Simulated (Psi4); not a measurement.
# SiF4 (silicon tetrafluoride): wB97X/6-311+G(d,p)

What is the vertical ionisation energy of SiF4 (silicon tetrafluoride) at wB97X/6-311+G**? 

Program for the calculation: Psi4 1.11.

1 further run of the same task is left out (it didn't finish). Runs told in other sessions of the task aren't counted.

### 1 The system as given

The species is SiF4 (5 atoms), meant as a singlet with charge 0. SMILES: `F[Si](F)(F)F`. The shape is that of a PBE0-D4/def2-TZVP optimisation.

Bond lengths: F1–Si2 1.562 Å, Si2–F3 1.562 Å, Si2–F4 1.562 Å, Si2–F5 1.562 Å. Angles: F1–Si2–F3 109.5°, F1–Si2–F4 109.5°, F1–Si2–F5 109.5°, F3–Si2–F4 109.5°, F3–Si2–F5 109.5°, F4–Si2–F5 109.5°.

### 2 Energy and forces at wB97X/6-311+G(d,p)

f4si.xyz reads:

```xyz
5
F4Si
F      0.143200    -0.791930     1.338460
Si     0.000000     0.000000     0.000000
F     -1.047100     1.144420     0.181750
F     -0.477230    -0.967810    -1.129040
F      1.381130     0.615320    -0.391170
```

calc.py reads:

```python
import psi4

psi4.set_memory(2200000000)
psi4.set_num_threads(1)
psi4.set_output_file('output.dat', False)

with open('f4si.xyz') as f:
    atoms = ''.join(f.readlines()[2:])
m = psi4.geometry('0 1\n' + atoms + 'symmetry c1\nno_reorient\nno_com')

psi4.set_options({
    'puream': True,
    'e_convergence': 1e-09,
    'd_convergence': 1e-08,
    'scf_type': 'pk',
    'dft_radial_points': 99,
    'dft_spherical_points': 590,
})

energy_value, wavefunction = psi4.gradient("wb97x/6-311+G**", return_wfn=True)
psi4.oeprop(wavefunction, "QUADRUPOLE", "LOWDIN_CHARGES", "MAYER_INDICES", title="WB97X")
print('gradient / Eh bohr^-1')
print(energy_value.np.round(6))
print(f'energy = {wavefunction.energy():.10f} Eh')
for k, v in sorted(psi4.core.scalar_variables().items()):
    print(f'{k:45s} {v:18.10f}')
```

Launch:

```
$ python calc.py
```

output.dat (excerpt; [...] marks lines left out):

```text
[...]
  Running in c1 symmetry.
[...]
  Nuclear repulsion =  271.610939525492370
[...]
  Multiplicity = 1
[...]
  Nalpha       = 25
  Nbeta        = 25
[...]
    Number of basis functions: 118
[...]
   @RKS iter   1:  -689.00435789326923   -5.74208e-01   6.28898e-03 ADIIS/DIIS
[...]
   @RKS iter  10:  -689.15656588857109   -6.82121e-13   2.76270e-09 DIIS
[...]
    Orbital Energies [Eh]
    ---------------------
    Doubly Occupied:
       1A    -66.276482     2A    -24.785669     3A    -24.785668
       4A    -24.785668     5A    -24.785655     6A     -5.538641
       7A     -3.895369     8A     -3.895369     9A     -3.895369
      10A     -1.407625    11A     -1.369154    12A     -1.369153
      13A     -1.369153    14A     -0.750767    15A     -0.678038
      16A     -0.678037    17A     -0.678037    18A     -0.621724
      19A     -0.621722    20A     -0.609118    21A     -0.609118
      22A     -0.609118    23A     -0.570393    24A     -0.570392
      25A     -0.570392
[...]
  @RKS Final Energy:  -689.15656588857109
   => Energetics <=
    Nuclear Repulsion Energy =            271.6109395254923697
    One-Electron Energy =               -1498.6263028281032348
    Two-Electron Energy =                 584.3928485460874072
    DFT Exchange-Correlation Energy =     -46.5340511320476011
    Empirical Dispersion Energy =           0.0000000000000000
    VV10 Nonlocal Energy =                  0.0000000000000000
    Total Energy =                       -689.1565658885710945
[...]
  -Total Gradient:
     Atom            X                  Y                   Z
    ------   -----------------  -----------------  -----------------
       1       -0.001527993985     0.008254501896    -0.013879104950
       2        0.000002724364    -0.000011122720     0.000000290884
       3        0.010928297086    -0.011879842896    -0.001890191533
       4        0.004974856921     0.010120688298     0.011749750316
       5       -0.014338690103    -0.006340045583     0.004057670014
[...]
 Multipole Moments:
 ------------------------------------------------------------------------------------
     Multipole            Electronic (a.u.)      Nuclear  (a.u.)        Total (a.u.)
 ------------------------------------------------------------------------------------
 L = 1.  Multiply by 2.5417464519 to convert [e a0] to [Debye]
 Dipole X            :          0.0000012            0.0000000            0.0000012
 Dipole Y            :         -0.0000045           -0.0000000           -0.0000045
 Dipole Z            :          0.0000006           -0.0000000            0.0000006
 Magnitude           :                                                    0.0000047
 L = 2.  Multiply by 1.3450342976 to convert [e a0^2] to [Debye ang]
 Quadrupole XX       :       -129.2323123          104.5241348          -24.7081775
 Quadrupole XY       :          0.0007238           -0.0006968            0.0000270
[...]
```

The script printed:

```text
gradient / Eh bohr^-1
[[-1.5280e-03  8.2550e-03 -1.3879e-02]
 [ 3.0000e-06 -1.1000e-05  0.0000e+00]
 [ 1.0928e-02 -1.1880e-02 -1.8900e-03]
 [ 4.9750e-03  1.0121e-02  1.1750e-02]
 [-1.4339e-02 -6.3400e-03  4.0580e-03]]
energy = -689.1565658886 Eh
CURRENT ENERGY                                   -689.1565658886
CURRENT REFERENCE ENERGY                         -689.1565658886
DD SOLVATION ENERGY                                 0.0000000000
DFT FUNCTIONAL TOTAL ENERGY                      -689.1565658886
DFT TOTAL ENERGY                                 -689.1565658886
DFT VV10 ENERGY                                     0.0000000000
DFT XC ENERGY                                     -46.5340511320
GRID ELECTRONS ALPHA                               25.0000005490
GRID ELECTRONS BETA                                25.0000005490
GRID ELECTRONS TOTAL                               50.0000010980
NUCLEAR REPULSION ENERGY                          271.6109395255
ONE-ELECTRON ENERGY                             -1498.6263028281
PCM POLARIZATION ENERGY                             0.0000000000
PE ENERGY                                           0.0000000000
SCF ITERATION ENERGY                             -689.1565658886
SCF ITERATIONS                                     10.0000000000
SCF TOTAL ENERGY                                 -689.1565658886
TWO-ELECTRON ENERGY                               584.3928485461
XC GRID RADIAL POINTS                              99.0000000000
XC GRID SPHERICAL POINTS                          590.0000000000
XC GRID TOTAL POINTS                           284004.0000000000
```

Wall time 30 s (1 thread of AMD EPYC 7R32 (Zen 2), shared host); peak memory 0.85 GiB.

### 3 The doublet cation at the same level

input.json reads:

```json
{
  "schema_name": "qcschema_input",
  "schema_version": 1,
  "molecule": {
    "schema_name": "qcschema_molecule",
    "schema_version": 2,
    "symbols": ["F", "Si", "F", "F", "F"],
    "geometry": [0.27060878, -1.49653081, 2.52932283, 0.0, 0.0, 0.0, -1.97873223, 2.16264037, 0.34345772, -0.901834, -1.82889584, -2.13357638, 2.60995744, 1.16278628, -0.73920417],
    "molecular_charge": 1,
    "molecular_multiplicity": 2,
    "fix_symmetry": "c1"
  },
  "driver": "gradient",
  "model": {
    "method": "wb97x",
    "basis": "6-311+G**"
  },
  "keywords": {
    "reference": "uks",
    "puream": true,
    "e_convergence": 1e-09,
    "d_convergence": 1e-08,
    "scf_type": "pk",
    "dft_radial_points": 99,
    "dft_spherical_points": 590,
    "maxiter": 100,
    "scf_properties": ["MULLIKEN_CHARGES", "DIPOLE", "MAYER_INDICES"]
  }
}
```

Launch:

```
$ psi4 --qcschema input.json -n 1 --memory 2200MB
```

stdout (excerpt; [...] marks lines left out):

```text
[...]
  Running in c1 symmetry.
[...]
  Nuclear repulsion =  271.610939672797542
[...]
  Multiplicity = 2
[...]
  Nalpha       = 25
  Nbeta        = 24
[...]
    Number of basis functions: 118
[...]
   @UKS iter   1:  -688.48753644315855   -5.73865e-02   4.22628e-03 ADIIS/DIIS
[...]
   @UKS iter  37:  -688.56717610421776   -6.51426e-11   5.28525e-09 DIIS
[...]
   @S^2 Observed:                7.577123500E-01
[...]
  @UKS Final Energy:  -688.56717610421776
   => Energetics <=
    Nuclear Repulsion Energy =            271.6109396727975422
    One-Electron Energy =               -1483.7504015894842269
    Two-Electron Energy =                 569.8365485384883868
    DFT Exchange-Correlation Energy =     -46.2642627260194104
    Empirical Dispersion Energy =           0.0000000000000000
    VV10 Nonlocal Energy =                  0.0000000000000000
    Total Energy =                       -688.5671761042177650
  UHF NO Occupations:
  HONO-2 :   23  A 1.9986074
  HONO-1 :   24  A 1.9986073
[...]
 Multipole Moments:
 ------------------------------------------------------------------------------------
     Multipole            Electronic (a.u.)      Nuclear  (a.u.)        Total (a.u.)
 ------------------------------------------------------------------------------------
 L = 1.  Multiply by 2.5417464519 to convert [e a0] to [Debye]
 Dipole X            :          0.0000082            0.0000000            0.0000082
 Dipole Y            :          0.0000056           -0.0000000            0.0000056
 Dipole Z            :         -0.0000014           -0.0000000           -0.0000014
 Magnitude           :                                                    0.0000100
[...]
  -Total Gradient:
     Atom            X                  Y                   Z
    ------   -----------------  -----------------  -----------------
       1       -0.002655628099     0.006171641749    -0.016727847328
       2        0.000002879734    -0.000011071653     0.000000097710
       3        0.014304250395    -0.010672908640    -0.002825897053
       4        0.005392510849     0.008475993351     0.015042096526
       5       -0.017008077407    -0.003816096535     0.004549883586
[...]
```

The result, in JSON:

```text
{
 "driver": "gradient",
 "model": {
  "method": "wb97x",
  "basis": "6-311+G**"
 },
 "success": true,
 "return_result": [-0.002655628099072365, 0.006171641748626444, -0.016727847327538042, 2.8797339385997076e-06, -1.1071653471504552e-05, 9.771004251160932e-08, 0.014304250395076018, -0.010672908639755285, -0.0028258970530718047, 0.005392510849102153, 0.008475993350841315, 0.015042096525854254, -0.017008077407192818, -0.003816096534663027, 0.004549883586370873],
 "properties": {
  "calcinfo_nbasis": 118,
  "calcinfo_nmo": 118,
  "calcinfo_nalpha": 25,
  "calcinfo_nbeta": 24,
  "calcinfo_natom": 5,
  "nuclear_repulsion_energy": 271.61093967279754,
  "return_energy": -688.5671761042178,
  "return_gradient": [-0.002655628099072365, 0.006171641748626444, -0.016727847327538042, 2.8797339385997076e-06, -1.1071653471504552e-05, 9.771004251160932e-08, 0.014304250395076018, -0.010672908639755285, -0.0028258970530718047, 0.005392510849102153, 0.008475993350841315, 0.015042096525854254, -0.017008077407192818, -0.003816096534663027, 0.004549883586370873],
  "scf_one_electron_energy": -1483.7504015894842,
  "scf_two_electron_energy": 569.8365485384884,
  "scf_xc_energy": -46.26426272601941,
  "scf_dipole_moment": [8.229720828312193e-06, 5.573515026557896e-06, -1.4071358219389096e-06],
  "scf_total_energy": -688.5671761042178,
  "scf_total_gradient": [-0.002655628099072365, 0.006171641748626444, -0.016727847327538042, 2.8797339385997076e-06, -1.1071653471504552e-05, 9.771004251160932e-08, 0.014304250395076018, -0.010672908639755285, -0.0028258970530718047, 0.005392510849102153, 0.008475993350841315, 0.015042096525854254, -0.017008077407192818, -0.003816096534663027, 0.004549883586370873],
  "scf_iterations": 37
 }
}
```

It took 90 s on 1 thread of AMD EPYC 7R32 (Zen 2), shared host; peak memory 0.86 GiB.

### 4 Results

At wB97X/6-311+G**:

| quantity | value |
| --- | --- |
| singlet SiF4: total energy | -689.15657 Eh |
| singlet SiF4: dipole moment | 0.00 D |
| singlet SiF4: HOMO energy | -15.52 eV |
| singlet SiF4: LUMO energy | 1.36 eV |
| singlet SiF4: HOMO–LUMO gap | 16.88 eV |
| singlet SiF4: largest force on an atom | 0.837 eV/Å |
| doublet cation: total energy | -688.56718 Eh |
| doublet cation: HOMO energy (highest over α and β) | -22.64 eV |
| doublet cation: LUMO energy (lowest over α and β) | -16.58 eV |
| doublet cation: ⟨S²⟩ | 0.758 |
| doublet cation: largest force on an atom | 0.930 eV/Å |
| vertical ionisation energy (to the doublet cation) | 16.038 eV |

Removing an electron at fixed nuclei costs 16.04 eV (370 kcal/mol). The largest force (singlet SiF4) is 0.84 eV/Å: the shape isn't a stationary point for this species at this level. −ε(HOMO) before ionisation, 15.52 eV, is 0.52 eV below this ionisation energy.
